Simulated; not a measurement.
# Ba27Zr27HO81: the cost of one run

Method: DFT PBE, scalar-relativistic, plane waves, PAW.

1 further run of the same task is left out (it didn't finish).

## 1. The structure to begin with

Symmetry: Pm, No. 6, monoclinic system. The conventional cell has a = 12.600 Å, b = 12.600 Å, c = 12.600 Å, α = 90.00°, β = 90.00°, γ = 90.00°. Around Ba (site symmetry 1) lie 1 H at 2.39 Å. Around Ba (site symmetry m) lie 12 O at 2.97 Å. Around Ba (site symmetry 1) lie 12 O at 2.97 Å. Only part of the 91 independent sites is listed.

The input asks for a charge of +1 e on the cell.

As a file:

```cif
data_structure
_symmetry_space_group_name_H-M 'Pm'
_symmetry_Int_Tables_number 6
_cell_length_a 12.6000
_cell_length_b 12.6000
_cell_length_c 12.6000
_cell_angle_alpha 90.000
_cell_angle_beta 90.000
_cell_angle_gamma 90.000
_cell_volume 2000.38
loop_
_atom_site_label
_atom_site_type_symbol
_atom_site_symmetry_multiplicity
_atom_site_Wyckoff_symbol
_atom_site_fract_x
_atom_site_fract_y
_atom_site_fract_z
_atom_site_occupancy
Ba1 Ba 2 c 0.16667 0.83333 0.16667 1
Ba2 Ba 1 b 0.16667 0.50000 0.16667 1
Ba3 Ba 2 c 0.16667 0.83333 0.50000 1
Ba4 Ba 1 b 0.16667 0.50000 0.50000 1
Ba5 Ba 2 c 0.16667 0.83333 0.83333 1
Ba6 Ba 1 b 0.16667 0.50000 0.83333 1
Ba7 Ba 2 c 0.50000 0.83333 0.16667 1
Ba8 Ba 1 b 0.50000 0.50000 0.16667 1
Ba9 Ba 2 c 0.50000 0.83333 0.50000 1
Ba10 Ba 1 b 0.50000 0.50000 0.50000 1
Ba11 Ba 2 c 0.50000 0.83333 0.83333 1
Ba12 Ba 1 b 0.50000 0.50000 0.83333 1
Ba13 Ba 2 c 0.83333 0.83333 0.16667 1
Ba14 Ba 1 b 0.83333 0.50000 0.16667 1
Ba15 Ba 2 c 0.83333 0.83333 0.50000 1
Ba16 Ba 1 b 0.83333 0.50000 0.50000 1
Ba17 Ba 2 c 0.83333 0.83333 0.83333 1
Ba18 Ba 1 b 0.83333 0.50000 0.83333 1
Zr1 Zr 1 a 0.00000 0.00000 0.00000 1
Zr2 Zr 2 c 0.00000 0.66667 0.00000 1
Zr3 Zr 1 a 0.00000 0.00000 0.33333 1
Zr4 Zr 2 c 0.00000 0.66667 0.33333 1
Zr5 Zr 1 a 0.00000 0.00000 0.66667 1
Zr6 Zr 2 c 0.00000 0.66667 0.66667 1
Zr7 Zr 1 a 0.33333 0.00000 0.00000 1
Zr8 Zr 2 c 0.33333 0.66667 0.00000 1
Zr9 Zr 1 a 0.33333 0.00000 0.33333 1
Zr10 Zr 2 c 0.33333 0.66667 0.33333 1
Zr11 Zr 1 a 0.33333 0.00000 0.66667 1
Zr12 Zr 2 c 0.33333 0.66667 0.66667 1
Zr13 Zr 1 a 0.66667 0.00000 0.00000 1
Zr14 Zr 2 c 0.66667 0.66667 0.00000 1
Zr15 Zr 1 a 0.66667 0.00000 0.33333 1
Zr16 Zr 2 c 0.66667 0.66667 0.33333 1
Zr17 Zr 1 a 0.66667 0.00000 0.66667 1
Zr18 Zr 2 c 0.66667 0.66667 0.66667 1
O1 O 1 a 0.16667 0.00000 0.00000 1
O2 O 2 c 0.16667 0.66667 0.00000 1
O3 O 1 a 0.16667 0.00000 0.33333 1
O4 O 2 c 0.16667 0.66667 0.33333 1
O5 O 1 a 0.16667 0.00000 0.66667 1
O6 O 2 c 0.16667 0.66667 0.66667 1
O7 O 1 a 0.50000 0.00000 0.00000 1
O8 O 2 c 0.50000 0.66667 0.00000 1
O9 O 1 a 0.50000 0.00000 0.33333 1
O10 O 2 c 0.50000 0.66667 0.33333 1
O11 O 1 a 0.50000 0.00000 0.66667 1
O12 O 2 c 0.50000 0.66667 0.66667 1
O13 O 1 a 0.83333 0.00000 0.00000 1
O14 O 2 c 0.83333 0.66667 0.00000 1
O15 O 1 a 0.83333 0.00000 0.33333 1
O16 O 2 c 0.83333 0.66667 0.33333 1
O17 O 1 a 0.83333 0.00000 0.66667 1
O18 O 2 c 0.83333 0.66667 0.66667 1
O19 O 1 a 0.00000 0.00000 0.16667 1
O20 O 2 c 0.00000 0.66667 0.16667 1
O21 O 1 a 0.00000 0.00000 0.50000 1
O22 O 2 c 0.00000 0.66667 0.50000 1
O23 O 1 a 0.00000 0.00000 0.83333 1
O24 O 2 c 0.00000 0.66667 0.83333 1
O25 O 1 a 0.33333 0.00000 0.16667 1
O26 O 2 c 0.33333 0.66667 0.16667 1
O27 O 1 a 0.33333 0.00000 0.50000 1
O28 O 2 c 0.33333 0.66667 0.50000 1
O29 O 1 a 0.33333 0.00000 0.83333 1
O30 O 2 c 0.33333 0.66667 0.83333 1
O31 O 1 a 0.66667 0.00000 0.16667 1
O32 O 2 c 0.66667 0.66667 0.16667 1
O33 O 1 a 0.66667 0.00000 0.50000 1
O34 O 2 c 0.66667 0.66667 0.50000 1
O35 O 1 a 0.66667 0.00000 0.83333 1
O36 O 2 c 0.66667 0.66667 0.83333 1
O37 O 2 c 0.00000 0.83333 0.00000 1
O38 O 1 b 0.00000 0.50000 0.00000 1
O39 O 2 c 0.00000 0.83333 0.33333 1
O40 O 1 b 0.00000 0.50000 0.33333 1
O41 O 2 c 0.00000 0.83333 0.66667 1
O42 O 1 b 0.00000 0.50000 0.66667 1
O43 O 2 c 0.33333 0.83333 0.00000 1
O44 O 1 b 0.33333 0.50000 0.00000 1
O45 O 2 c 0.33333 0.83333 0.33333 1
O46 O 1 b 0.33333 0.50000 0.33333 1
O47 O 2 c 0.33333 0.83333 0.66667 1
O48 O 1 b 0.33333 0.50000 0.66667 1
O49 O 2 c 0.66667 0.83333 0.00000 1
O50 O 1 b 0.66667 0.50000 0.00000 1
O51 O 2 c 0.66667 0.83333 0.33333 1
O52 O 1 b 0.66667 0.50000 0.33333 1
O53 O 2 c 0.66667 0.83333 0.66667 1
O54 O 1 b 0.66667 0.50000 0.66667 1
H1 H 1 a 0.15476 0.00000 0.07698 1
```

## 2. Relaxing the atoms: Ba27Zr27HO81 defect cell, no spin, charge +1

input.yaml

```yaml
crystal:
  lattice:
    - [12.6, 0.0, 0.0]
    - [0.0, 12.6, 0.0]
    - [0.0, 0.0, 12.6]
  atoms:
    - { symbol: Ba, position: [0.1666666667, 0.1666666667, 0.1666666667] }
    - { symbol: Ba, position: [0.1666666667, 0.1666666667, 0.5] }
    - { symbol: Ba, position: [0.1666666667, 0.1666666667, 0.8333333333] }
    - { symbol: Ba, position: [0.1666666667, 0.5, 0.1666666667] }
    - { symbol: Ba, position: [0.1666666667, 0.5, 0.5] }
    - { symbol: Ba, position: [0.1666666667, 0.5, 0.8333333333] }
    - { symbol: Ba, position: [0.1666666667, 0.8333333333, 0.1666666667] }
    - { symbol: Ba, position: [0.1666666667, 0.8333333333, 0.5] }
    - { symbol: Ba, position: [0.1666666667, 0.8333333333, 0.8333333333] }
    - { symbol: Ba, position: [0.5, 0.1666666667, 0.1666666667] }
    - { symbol: Ba, position: [0.5, 0.1666666667, 0.5] }
    - { symbol: Ba, position: [0.5, 0.1666666667, 0.8333333333] }
    - { symbol: Ba, position: [0.5, 0.5, 0.1666666667] }
    - { symbol: Ba, position: [0.5, 0.5, 0.5] }
    - { symbol: Ba, position: [0.5, 0.5, 0.8333333333] }
    - { symbol: Ba, position: [0.5, 0.8333333333, 0.1666666667] }
    - { symbol: Ba, position: [0.5, 0.8333333333, 0.5] }
    - { symbol: Ba, position: [0.5, 0.8333333333, 0.8333333333] }
    - { symbol: Ba, position: [0.8333333333, 0.1666666667, 0.1666666667] }
    - { symbol: Ba, position: [0.8333333333, 0.1666666667, 0.5] }
    - { symbol: Ba, position: [0.8333333333, 0.1666666667, 0.8333333333] }
    - { symbol: Ba, position: [0.8333333333, 0.5, 0.1666666667] }
    - { symbol: Ba, position: [0.8333333333, 0.5, 0.5] }
    - { symbol: Ba, position: [0.8333333333, 0.5, 0.8333333333] }
    - { symbol: Ba, position: [0.8333333333, 0.8333333333, 0.1666666667] }
    - { symbol: Ba, position: [0.8333333333, 0.8333333333, 0.5] }
    - { symbol: Ba, position: [0.8333333333, 0.8333333333, 0.8333333333] }
    - { symbol: Zr, position: [0.0, 0.0, 0.0] }
    - { symbol: Zr, position: [0.0, 0.0, 0.3333333333] }
    - { symbol: Zr, position: [0.0, 0.0, 0.6666666667] }
    - { symbol: Zr, position: [0.0, 0.3333333333, 0.0] }
    - { symbol: Zr, position: [0.0, 0.3333333333, 0.3333333333] }
    - { symbol: Zr, position: [0.0, 0.3333333333, 0.6666666667] }
    - { symbol: Zr, position: [0.0, 0.6666666667, 0.0] }
    - { symbol: Zr, position: [0.0, 0.6666666667, 0.3333333333] }
    - { symbol: Zr, position: [0.0, 0.6666666667, 0.6666666667] }
    - { symbol: Zr, position: [0.3333333333, 0.0, 0.0] }
    - { symbol: Zr, position: [0.3333333333, 0.0, 0.3333333333] }
    - { symbol: Zr, position: [0.3333333333, 0.0, 0.6666666667] }
    - { symbol: Zr, position: [0.3333333333, 0.3333333333, 0.0] }
    - { symbol: Zr, position: [0.3333333333, 0.3333333333, 0.3333333333] }
    - { symbol: Zr, position: [0.3333333333, 0.3333333333, 0.6666666667] }
    - { symbol: Zr, position: [0.3333333333, 0.6666666667, 0.0] }
    - { symbol: Zr, position: [0.3333333333, 0.6666666667, 0.3333333333] }
    - { symbol: Zr, position: [0.3333333333, 0.6666666667, 0.6666666667] }
    - { symbol: Zr, position: [0.6666666667, 0.0, 0.0] }
    - { symbol: Zr, position: [0.6666666667, 0.0, 0.3333333333] }
    - { symbol: Zr, position: [0.6666666667, 0.0, 0.6666666667] }
    - { symbol: Zr, position: [0.6666666667, 0.3333333333, 0.0] }
    - { symbol: Zr, position: [0.6666666667, 0.3333333333, 0.3333333333] }
    - { symbol: Zr, position: [0.6666666667, 0.3333333333, 0.6666666667] }
    - { symbol: Zr, position: [0.6666666667, 0.6666666667, 0.0] }
    - { symbol: Zr, position: [0.6666666667, 0.6666666667, 0.3333333333] }
    - { symbol: Zr, position: [0.6666666667, 0.6666666667, 0.6666666667] }
    - { symbol: O, position: [0.1666666667, 0.0, 0.0] }
    - { symbol: O, position: [0.1666666667, 0.0, 0.3333333333] }
    - { symbol: O, position: [0.1666666667, 0.0, 0.6666666667] }
    - { symbol: O, position: [0.1666666667, 0.3333333333, 0.0] }
    - { symbol: O, position: [0.1666666667, 0.3333333333, 0.3333333333] }
    - { symbol: O, position: [0.1666666667, 0.3333333333, 0.6666666667] }
    - { symbol: O, position: [0.1666666667, 0.6666666667, 0.0] }
    - { symbol: O, position: [0.1666666667, 0.6666666667, 0.3333333333] }
    - { symbol: O, position: [0.1666666667, 0.6666666667, 0.6666666667] }
    - { symbol: O, position: [0.5, 0.0, 0.0] }
    - { symbol: O, position: [0.5, 0.0, 0.3333333333] }
    - { symbol: O, position: [0.5, 0.0, 0.6666666667] }
    - { symbol: O, position: [0.5, 0.3333333333, 0.0] }
    - { symbol: O, position: [0.5, 0.3333333333, 0.3333333333] }
    - { symbol: O, position: [0.5, 0.3333333333, 0.6666666667] }
    - { symbol: O, position: [0.5, 0.6666666667, 0.0] }
    - { symbol: O, position: [0.5, 0.6666666667, 0.3333333333] }
    - { symbol: O, position: [0.5, 0.6666666667, 0.6666666667] }
    - { symbol: O, position: [0.8333333333, 0.0, 0.0] }
    - { symbol: O, position: [0.8333333333, 0.0, 0.3333333333] }
    - { symbol: O, position: [0.8333333333, 0.0, 0.6666666667] }
    - { symbol: O, position: [0.8333333333, 0.3333333333, 0.0] }
    - { symbol: O, position: [0.8333333333, 0.3333333333, 0.3333333333] }
    - { symbol: O, position: [0.8333333333, 0.3333333333, 0.6666666667] }
    - { symbol: O, position: [0.8333333333, 0.6666666667, 0.0] }
    - { symbol: O, position: [0.8333333333, 0.6666666667, 0.3333333333] }
    - { symbol: O, position: [0.8333333333, 0.6666666667, 0.6666666667] }
    - { symbol: O, position: [0.0, 0.1666666667, 0.0] }
    - { symbol: O, position: [0.0, 0.1666666667, 0.3333333333] }
    - { symbol: O, position: [0.0, 0.1666666667, 0.6666666667] }
    - { symbol: O, position: [0.0, 0.5, 0.0] }
    - { symbol: O, position: [0.0, 0.5, 0.3333333333] }
    - { symbol: O, position: [0.0, 0.5, 0.6666666667] }
    - { symbol: O, position: [0.0, 0.8333333333, 0.0] }
    - { symbol: O, position: [0.0, 0.8333333333, 0.3333333333] }
    - { symbol: O, position: [0.0, 0.8333333333, 0.6666666667] }
    - { symbol: O, position: [0.3333333333, 0.1666666667, 0.0] }
    - { symbol: O, position: [0.3333333333, 0.1666666667, 0.3333333333] }
    - { symbol: O, position: [0.3333333333, 0.1666666667, 0.6666666667] }
    - { symbol: O, position: [0.3333333333, 0.5, 0.0] }
    - { symbol: O, position: [0.3333333333, 0.5, 0.3333333333] }
    - { symbol: O, position: [0.3333333333, 0.5, 0.6666666667] }
    - { symbol: O, position: [0.3333333333, 0.8333333333, 0.0] }
    - { symbol: O, position: [0.3333333333, 0.8333333333, 0.3333333333] }
    - { symbol: O, position: [0.3333333333, 0.8333333333, 0.6666666667] }
    - { symbol: O, position: [0.6666666667, 0.1666666667, 0.0] }
    - { symbol: O, position: [0.6666666667, 0.1666666667, 0.3333333333] }
    - { symbol: O, position: [0.6666666667, 0.1666666667, 0.6666666667] }
    - { symbol: O, position: [0.6666666667, 0.5, 0.0] }
    - { symbol: O, position: [0.6666666667, 0.5, 0.3333333333] }
    - { symbol: O, position: [0.6666666667, 0.5, 0.6666666667] }
    - { symbol: O, position: [0.6666666667, 0.8333333333, 0.0] }
    - { symbol: O, position: [0.6666666667, 0.8333333333, 0.3333333333] }
    - { symbol: O, position: [0.6666666667, 0.8333333333, 0.6666666667] }
    - { symbol: O, position: [0.0, 0.0, 0.1666666667] }
    - { symbol: O, position: [0.0, 0.0, 0.5] }
    - { symbol: O, position: [0.0, 0.0, 0.8333333333] }
    - { symbol: O, position: [0.0, 0.3333333333, 0.1666666667] }
    - { symbol: O, position: [0.0, 0.3333333333, 0.5] }
    - { symbol: O, position: [0.0, 0.3333333333, 0.8333333333] }
    - { symbol: O, position: [0.0, 0.6666666667, 0.1666666667] }
    - { symbol: O, position: [0.0, 0.6666666667, 0.5] }
    - { symbol: O, position: [0.0, 0.6666666667, 0.8333333333] }
    - { symbol: O, position: [0.3333333333, 0.0, 0.1666666667] }
    - { symbol: O, position: [0.3333333333, 0.0, 0.5] }
    - { symbol: O, position: [0.3333333333, 0.0, 0.8333333333] }
    - { symbol: O, position: [0.3333333333, 0.3333333333, 0.1666666667] }
    - { symbol: O, position: [0.3333333333, 0.3333333333, 0.5] }
    - { symbol: O, position: [0.3333333333, 0.3333333333, 0.8333333333] }
    - { symbol: O, position: [0.3333333333, 0.6666666667, 0.1666666667] }
    - { symbol: O, position: [0.3333333333, 0.6666666667, 0.5] }
    - { symbol: O, position: [0.3333333333, 0.6666666667, 0.8333333333] }
    - { symbol: O, position: [0.6666666667, 0.0, 0.1666666667] }
    - { symbol: O, position: [0.6666666667, 0.0, 0.5] }
    - { symbol: O, position: [0.6666666667, 0.0, 0.8333333333] }
    - { symbol: O, position: [0.6666666667, 0.3333333333, 0.1666666667] }
    - { symbol: O, position: [0.6666666667, 0.3333333333, 0.5] }
    - { symbol: O, position: [0.6666666667, 0.3333333333, 0.8333333333] }
    - { symbol: O, position: [0.6666666667, 0.6666666667, 0.1666666667] }
    - { symbol: O, position: [0.6666666667, 0.6666666667, 0.5] }
    - { symbol: O, position: [0.6666666667, 0.6666666667, 0.8333333333] }
    - { symbol: H, position: [0.1547619048, 0.076984127, 0.0] }
total_charge: 1
scf:
  occupations: { method: gaussian, width: 0.02 }
output:
  forces: true
  stress: false
  eigenvalues: true
hamiltonian:
  xc: pbe
kpoints:
  mp_grid: { grid: [1, 1, 1] }
relax:
  f_tol: 0.02
  adjacent_minimum: "off"
```

The run is started by

```bash
> dft run input.yaml --threads 4 --pin off --max-ram 12288MiB --backend cpu --events-out ev --progress --plain --runs-dir out
```

What time and memory should one allow on 4 threads of Intel Xeon Platinum 8488C (Sapphire Rapids), shared host?

About 9.4 min, with a peak of 3.7 GiB.
